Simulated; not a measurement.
# Yb2Ag: from a guess to a relaxed structure, part 2 of 2

The task: take a trial cell of Yb2Ag to zero force and stress.

DFT PBE, scalar-relativistic, plane waves, PAW. Earlier steps stand in the parts before.

**4. Full relaxation**

Contents of input.yaml:

```yaml
crystal:
  lattice:
    - [0.0, 3.52025214, 3.52025214]
    - [3.52025214, 0.0, 3.52025214]
    - [3.52025214, 3.52025214, 0.0]
  atoms:
    - { symbol: Yb, position: [0.25, 0.25, 0.25] }
    - { symbol: Yb, position: [0.75, 0.75, 0.75] }
    - { symbol: Ag, position: [0.0, 0.0, 0.0] }
basis:
  ecutwfc: 420
kpoints:
  mp_grid: { grid: [12, 12, 12] }
hamiltonian:
  xc: pbe
scf:
  occupations: { method: gaussian, width: 0.1 }
output:
  forces: true
  stress: true
  eigenvalues: true
relax:
  adjacent_minimum: "off"
  f_tol: 0.01
  max_steps: 80
  cell: { stress_tol: 0.05 }
```

Run with:

```
$ dft run input.yaml --threads 1 --pin off --max-ram 2048MiB --backend cpu --events-out ev --progress --plain --runs-dir out
```

Standard output:

```text
Warning: RAYON_NUM_THREADS=1 ignored (pool sized by the plan → 1); use --threads N
Engine: dft, aarch64-unknown-linux-gnu
Pseudopotentials: kind: paw
Pseudopotential: Yb, paw, valence charge 24, recommended cutoff 420 eV (normal), Yb.paw
Pseudopotential: Ag, paw, valence charge 19, recommended cutoff 420 eV (normal), Ag.paw
Functional definition: PBE
  parameter kappa = 0.804
  parameter beta = 0.06672455060314922
  exchange = pbe_x(kappa = kappa, mu = beta*pi^2/3)
  correlation = pbe_c(beta = beta)
Crystal: 3 atoms, lattice volume = 87.247 Å³
Basis set: ecut = 420 eV, 1687 PW (Γ), exchange–correlation on 72×72×72 points (8 copies of the dense FFT grid, shifted against one another)
Bands: 41, of which v1, the nominal top of the filled ones, is band 34 counted from 1 (33 counted from 0)
Symmetry: 48 space group operations
Space group: Fm-3m (ITA 225), of the structure as read, at distance tolerance 4.4e-5 Å
k-points: 72 of 1728
Non-local potential: Yb, projectors of the file, l = 0: 3, l = 1: 2, l = 2: 2, l = 3: 3
Non-local potential: Ag, projectors of the file, l = 0: 3, l = 1: 2, l = 2: 2, l = 3: 1
PAW form: soft (Blöchl's): semilocal exchange-correlation on the pseudo side does not see the compensation charge
PAW one-centre angular grid: Yb, 590 points (default); XC on 64 Gauss nodes
PAW one-centre angular grid: Ag, 590 points (default); XC on 64 Gauss nodes
Initial density: superposition of atomic densities (neutral atoms: chi_scale 0, normalization atom), corrected by the library's trained network
Initial wavefunctions: pseudopotential atomic-orbital guess
Functional: x = pbe(κ = 0.804, μ = 0.2195149727645171), c = pbe(β = 0.06672455060314922)
SCF iter   1: F=—  HF=-35180.947896 eV  |F-HF|=—  |Δ(HF+E_count)|=         —  Δρ=1.94e-2  dr2=2.99e-1  ethr=1.77e-3  ⟨swp⟩=6.1  Hψ=12889  notcnv=0
preconditioner: auto → LDOS  [metal: Δε(μ)=0.011 eV  Ē_g=9.203 eV  σ=0.100 eV  W_gap=0.06  n_scr=26 (ndim 8)  ℏωp=29.5 eV  f_vac=0.037  D(μ)=2.36/eV (n_scr^D=14)  β→1.0]
SCF iter   2: F=—  HF=-35182.712884 eV  |F-HF|=—  |Δ(HF+E_count)|=    1.76e0  Δρ=2.23e-1  dr2=3.67e1  ethr=4.47e-4  ⟨swp⟩=3.8  Hψ=7427  notcnv=0  defer=151  recentre
SCF iter   3: F=—  HF=-35180.939129 eV  |F-HF|=—  |Δ(HF+E_count)|=    1.77e0  Δρ=1.83e-2  dr2=2.59e-1  ethr=4.47e-4  ⟨swp⟩=3.0  Hψ=7560  notcnv=0  defer=52
SCF iter   4: F=—  HF=-35180.913662 eV  |F-HF|=—  |Δ(HF+E_count)|=   2.55e-2  Δρ=1.10e-2  dr2=1.01e-1  ethr=3.86e-4  ⟨swp⟩=1.5  Hψ=3675  notcnv=0  defer=61
SCF iter   5: F=—  HF=-35180.908718 eV  |F-HF|=—  |Δ(HF+E_count)|=   4.94e-3  Δρ=8.60e-3  dr2=6.35e-2  ethr=1.51e-4  ⟨swp⟩=1.5  Hψ=2843  notcnv=0  defer=61
SCF iter   6: F=—  HF=-35180.901363 eV  |F-HF|=—  |Δ(HF+E_count)|=   7.36e-3  Δρ=1.47e-3  dr2=2.47e-3  ethr=9.47e-5  ⟨swp⟩=1.2  Hψ=2821  notcnv=0  defer=61
SCF iter   7: F=—  HF=-35180.901797 eV  |F-HF|=—  |Δ(HF+E_count)|=   4.34e-4  Δρ=2.33e-3  dr2=4.48e-3  ethr=3.69e-6  ⟨swp⟩=2.0  Hψ=4933  notcnv=0  defer=61
SCF iter   8: F=—  HF=-35180.901419 eV  |F-HF|=—  |Δ(HF+E_count)|=   3.78e-4  Δρ=1.16e-3  dr2=9.61e-4  ethr=3.69e-6  ⟨swp⟩=1.0  Hψ=2803  notcnv=0  defer=61
SCF iter   9: F=—  HF=-35180.901332 eV  |F-HF|=—  |Δ(HF+E_count)|=   8.70e-5  Δρ=2.90e-4  dr2=6.07e-5  ethr=1.43e-6  ⟨swp⟩=1.3  Hψ=3014  notcnv=0  defer=61
SCF iter  10: F=—  HF=-35180.901327 eV  |F-HF|=—  |Δ(HF+E_count)|=   4.84e-6  Δρ=4.68e-5  dr2=1.94e-6  ethr=9.07e-8  ⟨swp⟩=2.1  Hψ=4565  notcnv=0  defer=61
SCF iter  11: F=—  HF=-35180.901327 eV  |F-HF|=—  |Δ(HF+E_count)|=   8.81e-8  Δρ=1.59e-5  dr2=1.64e-7  ethr=2.90e-9  ⟨swp⟩=2.3  Hψ=4676  notcnv=0  defer=61
SCF iter  12: F=—  HF=-35180.901327 eV  |F-HF|=—  |Δ(HF+E_count)|=   1.39e-8  Δρ=1.34e-5  dr2=1.39e-7  ethr=1.49e-10  ⟨swp⟩=11.9  Hψ=15072  notcnv=0
SCF iter  13: F=-35180.901327 eV  HF=-35180.901327 eV  |F-HF|=5.89e-9  |Δ(HF+E_count)|=   1.41e-8  Δρ=3.20e-6  dr2=7.42e-9  ethr=1.49e-10  ⟨swp⟩=3.5  Hψ=11143  notcnv=0
SCF 1 converged in 13 iterations: F = -35180.901327 eV  dr2 = 7.42e-9
relax step   1: F+E_penalty+E_count = -35180.90132692 eV  Δ(F+E_penalty+E_count) = +0.000e0 eV  max|allowed force component| = 9.252e-18 eV/Å  Δτ_max = 0.0000 Å  P = +3.225 GPa  Ω = 87.247 Å³  (13 SCF iters, dr2 threshold 1.00e-7 eV, accepted)
Crystal: 3 atoms, lattice volume = 95.124 Å³
Basis set: ecut = 420 eV, 1837 PW (Γ), exchange–correlation on 72×72×72 points (8 copies of the dense FFT grid, shifted against one another)
Initial density: handed on by an earlier stage of this run
Initial wavefunctions: those handed on with the density
iter 1 solved again at ethr=2.47e-4 eV; its pass at ethr=3.10e-3 eV (dr2=1.66e-1 eV) is discarded
SCF iter   1: F=—  HF=-35181.008309 eV  |F-HF|=—  |Δ(HF+E_count)|=         —  Δρ=1.35e-2  dr2=1.58e-1  ethr=2.47e-4  ⟨swp⟩=2.0  Hψ=20206  notcnv=0
preconditioner: auto → LDOS  [metal: Δε(μ)=0.011 eV  Ē_g=9.033 eV  σ=0.100 eV  W_gap=0.06  n_scr=26 (ndim 8)  ℏωp=28.2 eV  f_vac=0.067  D(μ)=2.23/eV (n_scr^D=14)  β→1.0]
SCF iter   2: F=—  HF=-35181.614626 eV  |F-HF|=—  |Δ(HF+E_count)|=   6.06e-1  Δρ=1.25e-1  dr2=1.26e1  ethr=2.36e-4  ⟨swp⟩=3.8  Hψ=7687  notcnv=0  recentre
SCF iter   3: F=—  HF=-35180.990907 eV  |F-HF|=—  |Δ(HF+E_count)|=   6.24e-1  Δρ=9.76e-3  dr2=7.73e-2  ethr=2.36e-4  ⟨swp⟩=3.0  Hψ=8308  notcnv=0  defer=116
SCF iter   4: F=—  HF=-35180.977185 eV  |F-HF|=—  |Δ(HF+E_count)|=   1.37e-2  Δρ=2.83e-3  dr2=6.61e-3  ethr=1.15e-4  ⟨swp⟩=2.2  Hψ=5670  notcnv=0  defer=117
SCF iter   5: F=—  HF=-35180.981193 eV  |F-HF|=—  |Δ(HF+E_count)|=   4.01e-3  Δρ=5.97e-3  dr2=3.05e-2  ethr=9.87e-6  ⟨swp⟩=2.1  Hψ=4828  notcnv=0  defer=117
SCF iter   6: F=—  HF=-35180.977682 eV  |F-HF|=—  |Δ(HF+E_count)|=   3.51e-3  Δρ=2.86e-3  dr2=7.02e-3  ethr=9.87e-6  ⟨swp⟩=2.0  Hψ=3834  notcnv=0  defer=117
SCF iter   7: F=—  HF=-35180.977216 eV  |F-HF|=—  |Δ(HF+E_count)|=   4.66e-4  Δρ=1.64e-3  dr2=2.28e-3  ethr=9.87e-6  ⟨swp⟩=1.0  Hψ=2804  notcnv=0  defer=117
SCF iter   8: F=—  HF=-35180.977078 eV  |F-HF|=—  |Δ(HF+E_count)|=   1.38e-4  Δρ=6.39e-4  dr2=3.56e-4  ethr=3.41e-6  ⟨swp⟩=1.4  Hψ=3441  notcnv=0  defer=117
SCF iter   9: F=—  HF=-35180.977073 eV  |F-HF|=—  |Δ(HF+E_count)|=   4.56e-6  Δρ=3.80e-4  dr2=1.16e-4  ethr=5.32e-7  ⟨swp⟩=2.0  Hψ=4826  notcnv=0  defer=117
SCF iter  10: F=—  HF=-35180.977059 eV  |F-HF|=—  |Δ(HF+E_count)|=   1.41e-5  Δρ=1.06e-4  dr2=9.16e-6  ethr=1.73e-7  ⟨swp⟩=1.9  Hψ=3910  notcnv=0  defer=117
SCF iter  11: F=—  HF=-35180.977059 eV  |F-HF|=—  |Δ(HF+E_count)|=   7.11e-7  Δρ=2.63e-5  dr2=5.84e-7  ethr=1.37e-8  ⟨swp⟩=2.1  Hψ=4696  notcnv=0  defer=117
SCF iter  12: F=-35180.977058 eV  HF=-35180.977059 eV  |F-HF|=1.36e-7  |Δ(HF+E_count)|=   3.66e-8  Δρ=1.05e-5  dr2=9.73e-8  ethr=4.48e-10  ⟨swp⟩=13.0  Hψ=16882  notcnv=0
SCF 2 converged in 12 iterations: F = -35180.977058 eV  dr2 = 9.73e-8
relax step   2: F+E_penalty+E_count = -35180.97705837 eV  Δ(F+E_penalty+E_count) = -7.573e-2 eV  max|allowed force component| = 3.855e-17 eV/Å  Δτ_max = 0.0000 Å  P = +0.181 GPa  Ω = 95.124 Å³  energy of the carried Pulay correction = -2.399e-3 eV  (12 SCF iters, dr2 threshold 3.00e-7 eV, accepted)
Crystal: 3 atoms, lattice volume = 95.636 Å³
Basis set: ecut = 420 eV, 1893 PW (Γ), exchange–correlation on 72×72×72 points (8 copies of the dense FFT grid, shifted against one another)
iter 1 solved again at ethr=1.59e-6 eV; its pass at ethr=3.10e-3 eV (dr2=1.06e-3 eV) is discarded
SCF iter   1: F=—  HF=-35180.977339 eV  |F-HF|=—  |Δ(HF+E_count)|=         —  Δρ=8.03e-4  dr2=5.55e-4  ethr=1.59e-6  ⟨swp⟩=3.0  Hψ=15648  notcnv=0
preconditioner: auto → LDOS  [metal: Δε(μ)=0.010 eV  Ē_g=8.907 eV  σ=0.100 eV  W_gap=0.06  n_scr=26 (ndim 8)  ℏωp=28.2 eV  f_vac=0.063  D(μ)=2.52/eV (n_scr^D=14)  β→1.0]
SCF iter   2: F=—  HF=-35180.978339 eV  |F-HF|=—  |Δ(HF+E_count)|=   1.00e-3  Δρ=3.34e-3  dr2=8.58e-3  ethr=8.29e-7  ⟨swp⟩=3.0  Hψ=6961  notcnv=0  recentre
SCF iter   3: F=—  HF=-35180.977265 eV  |F-HF|=—  |Δ(HF+E_count)|=   1.07e-3  Δρ=5.45e-4  dr2=2.21e-4  ethr=8.29e-7  ⟨swp⟩=3.0  Hψ=7252  notcnv=0
SCF iter   4: F=—  HF=-35180.977235 eV  |F-HF|=—  |Δ(HF+E_count)|=   2.98e-5  Δρ=1.51e-4  dr2=1.75e-5  ethr=3.30e-7  ⟨swp⟩=2.1  Hψ=4787  notcnv=0
SCF iter   5: F=—  HF=-35180.977237 eV  |F-HF|=—  |Δ(HF+E_count)|=   1.20e-6  Δρ=8.10e-5  dr2=6.76e-6  ethr=2.61e-8  ⟨swp⟩=2.0  Hψ=4123  notcnv=0
SCF iter   6: F=—  HF=-35180.977236 eV  |F-HF|=—  |Δ(HF+E_count)|=   6.91e-7  Δρ=1.06e-5  dr2=1.38e-7  ethr=1.01e-8  ⟨swp⟩=2.3  Hψ=4389  notcnv=0
SCF iter   7: F=-35180.977236 eV  HF=-35180.977236 eV  |F-HF|=5.09e-8  |Δ(HF+E_count)|=   7.33e-8  Δρ=7.41e-6  dr2=6.57e-8  ethr=1.22e-10  ⟨swp⟩=8.7  Hψ=17640  notcnv=0
SCF 3 converged in 7 iterations: F = -35180.977236 eV  dr2 = 6.57e-8
relax step   3: F+E_penalty+E_count = -35180.97723595 eV  Δ(F+E_penalty+E_count) = -1.776e-4 eV  max|allowed force component| = 5.551e-17 eV/Å  Δτ_max = 0.0000 Å  P = +0.025 GPa  Ω = 95.636 Å³  energy of the carried Pulay correction = -2.548e-3 eV  (7 SCF iters, dr2 threshold 8.15e-8 eV, accepted)
Initial wavefunctions: pseudopotential atomic-orbital guess (no wavefunctions were taken with the density)
iter 1 solved again at ethr=7.03e-9 eV; its pass at ethr=3.10e-3 eV (dr2=4.71e-6 eV) is discarded
SCF iter   1: F=—  HF=-35180.979985 eV  |F-HF|=—  |Δ(HF+E_count)|=         —  Δρ=1.80e-4  dr2=4.01e-6  ethr=7.03e-9  ⟨swp⟩=4.9  Hψ=24435  notcnv=0
preconditioner: auto → LDOS  [metal: Δε(μ)=0.010 eV  Ē_g=8.901 eV  σ=0.100 eV  W_gap=0.05  n_scr=26 (ndim 8)  ℏωp=28.2 eV  f_vac=0.063  D(μ)=2.55/eV (n_scr^D=14)  β→1.0]
SCF iter   2: F=—  HF=-35180.980244 eV  |F-HF|=—  |Δ(HF+E_count)|=   2.59e-4  Δρ=1.36e-3  dr2=1.53e-3  ethr=5.99e-9  ⟨swp⟩=3.2  Hψ=6748  notcnv=0
SCF iter   3: F=—  HF=-35180.980067 eV  |F-HF|=—  |Δ(HF+E_count)|=   1.77e-4  Δρ=1.52e-4  dr2=2.71e-5  ethr=5.99e-9  ⟨swp⟩=3.0  Hψ=6201  notcnv=0
SCF iter   4: F=—  HF=-35180.980068 eV  |F-HF|=—  |Δ(HF+E_count)|=   1.39e-6  Δρ=1.91e-4  dr2=2.96e-5  ethr=5.99e-9  ⟨swp⟩=2.0  Hψ=4682  notcnv=0
SCF iter   5: F=—  HF=-35180.980065 eV  |F-HF|=—  |Δ(HF+E_count)|=   3.80e-6  Δρ=7.29e-6  dr2=2.50e-8  ethr=5.99e-9  ⟨swp⟩=2.9  Hψ=5670  notcnv=0
SCF iter   6: F=—  HF=-35180.980065 eV  |F-HF|=—  |Δ(HF+E_count)|=   2.37e-8  Δρ=3.45e-6  dr2=1.21e-8  ethr=3.73e-11  ⟨swp⟩=2.5  Hψ=5437  notcnv=0
SCF iter   7: F=—  HF=-35180.980065 eV  |F-HF|=—  |Δ(HF+E_count)|=   2.90e-9  Δρ=1.04e-6  dr2=7.58e-10  ethr=1.80e-11  ⟨swp⟩=2.0  Hψ=3930  notcnv=0
SCF iter   8: F=-35180.980065 eV  HF=-35180.980065 eV  |F-HF|=1.46e-11  |Δ(HF+E_count)|=  2.62e-10  Δρ=1.76e-7  dr2=2.00e-11  ethr=1.00e-12  ⟨swp⟩=7.3  Hψ=20300  notcnv=0
SCF 4 converged in 8 iterations: F = -35180.980065 eV  dr2 = 2.00e-11
relax step   4: F+E_penalty+E_count = -35180.98006454 eV  Δ(F+E_penalty+E_count) = -2.829e-3 eV  max|allowed force component| = 5.821e-17 eV/Å  Δτ_max = 0.0000 Å  P = +0.034 GPa  Ω = 95.636 Å³  stress off target by 3.40e-2 GPa  SCF on the basis re-selected at this cell (its energy is not comparable with the rows above)  (8 SCF iters)
basis re-selected at this cell: Δ(F+E_penalty+E_count) = -2.829e-3 eV, ΔP = +0.009 GPa vs the last step (what re-selecting the basis moved, of the pressure what is left beyond the Pulay correction that the steps carried, after the strain that the cell walked since its last selection, with what the two solves' SCF thresholds leave and, on support functions, any second-order correction that the steps lacked; it is no measure of the basis error at this ecutwfc). This SCF's stress stands 3.40e-2 GPa from its target on what of the cell is left free (relax.cell.stress_tol is 5.00e-2 GPa) and its largest allowed force component is 5.82e-17 eV/Å (relax.f_tol is 1.00e-2 eV/Å): within both
SCF converged after 8 iterations
Free energy (F): -35180.980065 eV
Harris-Foulkes:  -35180.980065 eV  (|F-HF|=1.46e-11)
Internal energy: -35180.967345 eV  (E = F + TS)
E sigma→0 (E₀):  -35180.973705 eV
Entropy (-TS):   -0.012719 eV (-4.240 meV/atom)
Fermi energy:    10.990568 eV
--- Per-component energies (eV) ---
  E_band       = -354.213866
  E_kinetic    = 1233.201947
  E_local      = -15850.309028  (includes V_loc(G=0)·N_el)
  E_nonlocal   = 1183.946265
  E_hartree    = 6950.463275
  E_xc         = -510.592835
  E_vxc        = -640.365847  (∫ρ·V_xc dr)
  E_paw        = -18611.761082  (= ΣΔE_a)
  E_vpaw       = -181.613700  (= ΣTr[D̂ρ^β])
  E_aug_tail   = 0.000308  (compensation charges beyond the density's cutoff)
  E_ewald      = -9575.916195
  E_smearing   = -0.012719  (= −TS)
  E_closure    = 0.000000  (closes the sum)
  Σ components = -35180.980065   (vs F -35180.980065, Δ=0.00e0)
--- Forces (eV/Å), atoms counted from 1 ---
  atom   1  Yb     0.00000000     0.00000000     0.00000000
  atom   2  Yb    -0.00000000    -0.00000000    -0.00000000
  atom   3  Ag     0.00000000     0.00000000     0.00000000
  max |Σ_I F_I| component: 3.41e-17 eV/Å
--- Stress (GPa, compression-positive) ---
        0.034037       0.000000       0.000000
        0.000000       0.034037       0.000000
        0.000000       0.000000       0.034037
  P = ⅓ Tr σ = 0.0340 GPa (0.340 kbar)
--- Band table (eV; the first three rows and the last of 72) ---
  k-point 0: bands = ["-81.7410", "-45.1873", "-45.1873", "-45.1873", "-40.6812", "-40.6590", "-13.1630", "-13.1630", "-13.1630", "-12.9865", "-12.9865", "-12.9865", "5.3213", "5.9216", "5.9216", "5.9216", "5.9249", "5.9249", "10.5483", "10.5949", "10.5949", "10.5949", "10.6132", "10.6132", "10.6132", "10.6206", "10.6206", "10.6206", "10.6690", "10.6771", "10.6771", "10.6771", "10.9046", "10.9046", "10.9046", "12.2864", "12.2864", "15.0297", "16.6841", "16.6841", "16.6841"]
  k-point 1: bands = ["-81.7410", "-45.1873", "-45.1873", "-45.1873", "-40.6808", "-40.6593", "-13.1603", "-13.1601", "-13.1601", "-12.9904", "-12.9896", "-12.9896", "5.3972", "5.9137", "5.9203", "5.9203", "5.9278", "5.9278", "10.5063", "10.5935", "10.5935", "10.5989", "10.6134", "10.6137", "10.6137", "10.6216", "10.6217", "10.6217", "10.6653", "10.6653", "10.6693", "10.6763", "10.8341", "10.9623", "10.9623", "12.3066", "12.3066", "15.2451", "16.2708", "16.4458", "16.4458"]
  k-point 2: bands = ["-81.7410", "-45.1873", "-45.1873", "-45.1873", "-40.6796", "-40.6604", "-13.1526", "-13.1517", "-13.1517", "-13.0017", "-12.9989", "-12.9989", "5.6081", "5.9063", "5.9167", "5.9167", "5.9359", "5.9359", "10.3267", "10.5887", "10.5887", "10.6043", "10.6118", "10.6152", "10.6152", "10.6246", "10.6255", "10.6255", "10.6486", "10.6486", "10.6699", "10.6736", "10.7189", "11.1081", "11.1081", "12.3729", "12.3729", "15.3481", "15.6203", "15.9209", "15.9209"]
  k-point 71: bands = ["-81.7410", "-45.1874", "-45.1874", "-45.1873", "-40.6698", "-40.6698", "-13.2045", "-13.1997", "-13.0786", "-13.0786", "-12.9593", "-12.9567", "5.7807", "5.7807", "5.9085", "5.9284", "6.0116", "8.1247", "9.5303", "9.5303", "10.5189", "10.5899", "10.5911", "10.6117", "10.6117", "10.6258", "10.6515", "10.6515", "10.6610", "10.6704", "10.6866", "10.6866", "10.6921", "10.6965", "10.8980", "12.5919", "13.0163", "13.0163", "14.0041", "14.7782", "14.7782"]
--- Relaxed structure (3 steps of the walk, 3 accepted, 1 SCFs on fresh bases) ---
  F+E_penalty+E_count = -35180.98006454 eV   max|allowed force component| = 5.821e-17 eV/Å   (the final SCF, on the basis selected at the relaxed cell)
  cell:  # Å, volume = 95.6360 Å³
    - [6.961353001973564e-34, 3.629641580393155, 3.629641580393155]
    - [3.629641580393155, 8.789516756744892e-34, 3.629641580393155]
    - [3.629641580393155, 3.629641580393155, 5.814894294572057e-34]
  atoms:
    - { symbol: Yb, position: [0.25, 0.25, 0.25] }
    - { symbol: Yb, position: [0.75, 0.75, 0.75] }
    - { symbol: Ag, position: [1.5197222211121657e-35, -1.7856736098067945e-35, -2.0136319429736196e-35] }
```

It took 92 s on 1 thread of Arm Neoverse V1, shared host; peak memory 0.51 GiB.

Step by step:

```csv
step,E - E(step 1) (eV/cell),largest force component (eV/Å),pressure (GPa),volume (Å³)
1,0.0000,0.0000,3.23,87.25
2,-0.0757,0.0000,0.18,95.12
3,-0.0759,0.0000,0.02,95.64
4,-0.0787,0.0000,0.03,95.64
```

Step 1 is the start. Step 4 repeats the geometry before it on a plane-wave basis chosen anew for that cell, so its energy need not be comparable with the rows above.

Lengths and angles in the start's conventional setting:

|  | before | after | change |
| --- | --- | --- | --- |
| a (Å) | 7.041 | 7.259 | +3.1 % |
| b (Å) | 7.041 | 7.259 | +3.1 % |
| c (Å) | 7.041 | 7.259 | +3.1 % |
| volume (Å³/atom) | 29.08 | 31.88 | +9.6 % |
| shortest distance (Å) | 3.049 | 3.143 | +3.1 % |
| space group (0.01 Å) | Fm-3m | Fm-3m | same |

Forces and stress were held to the start's 48 operations: a distortion of lower symmetry was not tested.

**5. Relaxation repeated from the relaxed cell**

input.yaml, as its differences from that of step 4:

```diff
@@ -2,5 +2,5 @@
   lattice:
-    - [0.0, 3.52025214, 3.52025214]
-    - [3.52025214, 0.0, 3.52025214]
-    - [3.52025214, 3.52025214, 0.0]
+    - [0.0, 3.6296415804, 3.6296415804]
+    - [3.6296415804, 0.0, 3.6296415804]
+    - [3.6296415804, 3.6296415804, 0.0]
   atoms:
```

Run with:

```
$ dft run input.yaml --threads 1 --pin off --max-ram 2048MiB --backend cpu --events-out ev --progress --plain --runs-dir out
```

Standard output (excerpt; [...] marks lines left out):

```text
Warning: RAYON_NUM_THREADS=1 ignored (pool sized by the plan → 1); use --threads N
[...]
Pseudopotentials: kind: paw
Pseudopotential: Yb, paw, valence charge 24, recommended cutoff 420 eV (normal), Yb.paw
Pseudopotential: Ag, paw, valence charge 19, recommended cutoff 420 eV (normal), Ag.paw
Functional definition: PBE
[...]
Crystal: 3 atoms, lattice volume = 95.636 Å³
Basis set: ecut = 420 eV, 1893 PW (Γ), exchange–correlation on 72×72×72 points (8 copies of the dense FFT grid, shifted against one another)
Bands: 41, of which v1, the nominal top of the filled ones, is band 34 counted from 1 (33 counted from 0)
Symmetry: 48 space group operations
Space group: Fm-3m (ITA 225), of the structure as read, at distance tolerance 4.6e-5 Å
k-points: 72 of 1728
[...]
SCF iter   1: F=—  HF=-35181.033887 eV  |F-HF|=—  |Δ(HF+E_count)|=         —  Δρ=1.88e-2  dr2=3.15e-1  ethr=1.77e-3  ⟨swp⟩=6.2  Hψ=12879  notcnv=0
[...]
--- Forces (eV/Å), atoms counted from 1 ---
  atom   1  Yb     0.00000000     0.00000000    -0.00000000
  atom   2  Yb     0.00000000    -0.00000000    -0.00000000
  atom   3  Ag    -0.00000000     0.00000000    -0.00000000
[...]
--- Stress (GPa, compression-positive) ---
        0.034038       0.000000      -0.000000
        0.000000       0.034038      -0.000000
       -0.000000       0.000000       0.034038
  P = ⅓ Tr σ = 0.0340 GPa (0.340 kbar)
--- Band table (eV; the first three rows and the last of 72) ---
[...]
--- Relaxed structure (1 steps of the walk, 1 accepted, 1 SCFs on fresh bases) ---
  F+E_penalty+E_count = -35180.98006454 eV   max|allowed force component| = 1.234e-17 eV/Å   (the final SCF, on the basis selected at the relaxed cell)
  cell:  # Å, volume = 95.6360 Å³
    - [0.0, 3.6296415804, 3.6296415804]
    - [3.6296415804, 0.0, 3.6296415804]
    - [3.6296415804, 3.6296415804, 0.0]
  atoms:
    - { symbol: Yb, position: [0.24999999999999997, 0.24999999999999997, 0.24999999999999997] }
    - { symbol: Yb, position: [0.75, 0.75, 0.75] }
    - { symbol: Ag, position: [0.0, 0.0, 0.0] }
```

Wall time 44 s (1 thread of Arm Neoverse V1, shared host); peak memory 0.51 GiB.

Step by step:

```csv
step,energy from step 1 (eV/cell),largest force component (eV/Å),pressure (GPa),volume (Å³)
1,0.0000,0.0000,0.03,95.64
2,0.0000,0.0000,0.03,95.64
```

Step 1 is the start. Step 2 repeats the geometry before it on a plane-wave basis chosen anew for that cell, so its energy need not be comparable with the rows above.

Lengths and angles in the start's conventional setting:

|  | before | after | change |
| --- | --- | --- | --- |
| a (Å) | 7.259 | 7.259 | 0.0 % |
| b (Å) | 7.259 | 7.259 | 0.0 % |
| c (Å) | 7.259 | 7.259 | 0.0 % |
| volume (Å³/atom) | 31.88 | 31.88 | 0.0 % |
| shortest distance (Å) | 3.143 | 3.143 | 0.0 % |
| space group (0.01 Å) | Fm-3m | Fm-3m | same |

Forces and stress were held to the start's 48 operations: a distortion of lower symmetry was not tested.

**6. Outcome**

This closing draws on all 2 parts. Changes of volume or cell count from the first structure of part 1.

| quantity | value |
| --- | --- |
| symmetry at the end (tolerance 0.05 Å) | space group Fm-3m (No. 225) |
| conventional cell | a = 7.259 Å, b = 7.259 Å, c = 7.259 Å, α = 90.00°, β = 90.00°, γ = 90.00° |
| volume | 31.88 Å³/atom |
| energy over the elements | -0.12 eV/atom |
| gap on the mesh | none (metal) |

The space group Fm-3m (No. 225) is kept, and the volume per atom grows by 9.6 % from the first guess. It lies below the elements, which doesn't yet make it stable: competing phases were not computed in this session. No finished test with a distortion of lower symmetry is shown, so the end may be a saddle point. The runs treat Yb without spin-orbit coupling. Where the f shell of Ce or Yb is open, it has no Hubbard U here, which places its levels poorly. Other magnetic orders were not searched.
